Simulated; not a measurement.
# MP2/ANO-RCC-VTZP (sfX2C, density fitting with def2-universal-jkfit, def2-SVP-rifit for correlation) run of HKO (SMILES [OH][K])

Aim: the energy change on altering one bond length of HKO at MP2/ANO-RCC-VTZP (sfX2C, density fitting with def2-universal-jkfit, def2-SVP-rifit for correlation), from 2 runs. 

Program for the calculation: unnamed code.

## Step 1: The system as given

HKO: 3 atoms, total charge 0, spin state singlet. SMILES: `[OH][K]`. The shape is that of a PBE0-D4/def2-TZVP optimisation.

Bond lengths: O1–K2 2.210 Å, O1–H3 0.955 Å. Angles: K2–O1–H3 180.0°.

## Step 2: Energy and gradient at MP2/ANO-RCC-VTZP (sfX2C, density fitting with def2-universal-jkfit, def2-SVP-rifit for correlation)

Input file input.yaml:

```yaml
basis:
  gaussian:
    orbitals: ANO-RCC-VTZP
    fitting: {mean_field: def2-universal-jkfit, correlation: def2-SVP-rifit.json}
crystal:
  periodic: [false, false, false]
  atoms:
    - {symbol: O, position_ang: [-0.368800, 0.046800, -0.196900]}
    - {symbol: K, position_ang: [1.559600, -0.315600, 0.819400]}
    - {symbol: H, position_ang: [-1.201800, 0.204000, -0.635700]}
correlation: {method: mp2}
output: {forces: true, orbitals: {seedname: orbitals}}
```

Run with:

```sh
$ dft run input.yaml --threads 1 --pin off --max-ram 2610MiB --events-out events.jsonl --progress --plain --runs-dir runs
```

Output:

```text
Warning: RAYON_NUM_THREADS=1 ignored (pool sized by the plan → 1); use --threads N
Functional definition: HF
  name "HF"
  exchange = exact_x
  correlation = 0
255 factors; integrals over basis functions are off by at most 5.1e-1 eV
122 factors; integrals over basis functions are off by at most 1.6e2 eV
mean field evaluation 1: about -18417.3519 eV, gradient 5.1e1 eV
mean field evaluation 2: about -18418.5656 eV, gradient 4.6e1 eV
mean field evaluation 4: about -18422.1193 eV, gradient 3.4e-1 eV
mean field evaluation 8: about -18422.1200 eV, gradient 1.4e-6 eV
mean field -18422.12000983 eV, -677.0004233999 hartree, gradient 1.4e-6 eV, S^2 0.000000; 0 other end points of the search recorded, 0 dependent functions left out
6 core orbitals not correlated: weight in the atoms' cores, before any rotation towards them, 1.000 or more for the frozen orbitals, at most 0.000 for the correlated occupied ones
reference -18422.12000983 eV, -677.0004233999 hartree; 8, 8 occupied and 68, 68 virtual orbitals, 122 factors
second order -13.67844518 eV of doubles, -0.00000000 eV of singles
the calculation of the forces begins
Total energy: -18435.79845501 eV, -677.5030969887 hartree
Relativity: scalar
Atom 0 at    -0.368800     0.046800    -0.196900 Å, force     0.128583    -0.023824     0.067872 eV/Å
Atom 1 at     1.559600    -0.315600     0.819400 Å, force     0.051699    -0.009861     0.027201 eV/Å
Atom 2 at    -1.201800     0.204000    -0.635700 Å, force    -0.180282     0.033685    -0.095073 eV/Å
Dipole moment:     1.393208    -0.261635     0.734303 e Å
```

Run time: 0.69 s. Hardware: 1 thread of Intel Xeon 6975P-C (Granite Rapids), shared host.

## Step 3: The distorted shape at the same level

Input file input.yaml:

```yaml
basis:
  gaussian:
    orbitals: ANO-RCC-VTZP
    fitting: {mean_field: def2-universal-jkfit, correlation: def2-SVP-rifit.json}
crystal:
  periodic: [false, false, false]
  atoms:
    - {symbol: O, position_ang: [-1.140135, 0.191755, -0.603407]}
    - {symbol: K, position_ang: [1.559600, -0.315600, 0.819400]}
    - {symbol: H, position_ang: [-1.973135, 0.348955, -1.042207]}
correlation: {method: mp2}
output: {forces: true, orbitals: {seedname: orbitals}}
```

Run with:

```sh
$ dft run input.yaml --threads 1 --pin off --max-ram 2610MiB --events-out events.jsonl --progress --plain --runs-dir runs
```

Output (excerpt; [...] marks lines left out):

```text
Warning: RAYON_NUM_THREADS=1 ignored (pool sized by the plan → 1); use --threads N
[... 2 set-up lines as earlier in the session ...]
[...]
255 factors; integrals over basis functions are off by at most 5.1e-1 eV
122 factors; integrals over basis functions are off by at most 1.6e2 eV
[...]
mean field -18420.99576600 eV, -676.9591082012 hartree, gradient 1.8e-6 eV, S^2 0.000000; 0 other end points of the search recorded, 0 dependent functions left out
6 core orbitals not correlated: weight in the atoms' cores, before any rotation towards them, 1.000 or more for the frozen orbitals, at most 0.000 for the correlated occupied ones
reference -18420.99576600 eV, -676.9591082012 hartree; 8, 8 occupied and 68, 68 virtual orbitals, 122 factors
second order -13.62912992 eV of doubles, -0.00000000 eV of singles
[...]
Total energy: -18434.62489592 eV, -677.4599694874 hartree
Relativity: scalar
Atom 0 at    -1.140135     0.191755    -0.603407 Å, force     1.582621    -0.297856     0.833932 eV/Å
Atom 1 at     1.559600    -0.315600     0.819400 Å, force    -1.333734     0.250703    -0.702883 eV/Å
Atom 2 at    -1.973135     0.348955    -1.042207 Å, force    -0.248887     0.047154    -0.131049 eV/Å
Dipole moment:     2.272717    -0.427002     1.197794 e Å
```

Run time: 0.67 s. Hardware: 1 thread of Intel Xeon 6975P-C (Granite Rapids), shared host.

## Step 4: Results

At MP2/ANO-RCC-VTZP (sfX2C, density fitting with def2-universal-jkfit, def2-SVP-rifit for correlation), 6 core orbitals frozen:

| quantity | value |
| --- | --- |
| first shape: total energy | -677.50310 Eh |
| first shape: dipole moment (correlated density) | 7.67 D |
| first shape: HOMO energy (Hartree–Fock orbitals) | -8.85 eV |
| first shape: LUMO energy (Hartree–Fock orbitals) | 0.04 eV |
| first shape: HOMO–LUMO gap (Hartree–Fock orbitals) | 8.89 eV |
| first shape: correlation energy (6 core orbitals frozen) | -502.7 mEh |
| first shape: largest force on an atom | 0.207 eV/Å |
| distorted shape: total energy | -677.45997 Eh |
| distorted shape: dipole moment (correlated density) | 12.51 D |
| distorted shape: HOMO energy (Hartree–Fock orbitals) | -7.38 eV |
| distorted shape: LUMO energy (Hartree–Fock orbitals) | -0.55 eV |
| distorted shape: HOMO–LUMO gap (Hartree–Fock orbitals) | 6.83 eV |
| distorted shape: correlation energy (6 core orbitals frozen) | -500.9 mEh |
| distorted shape: largest force on an atom | 1.814 eV/Å |
| energy change with the O1–K2 bond stretched from 2.210 to 3.094 Å | 1.174 eV |

In words: With the O1–K2 bond stretched from 2.210 to 3.094 Å the energy rises by 1.17 eV (113 kJ/mol). The first shape isn't relaxed at this level, so the change isn't measured from a minimum. Mulliken charges (distorted shape) run from -1.06 on O1 to +0.98 on K2; they depend strongly on the basis.
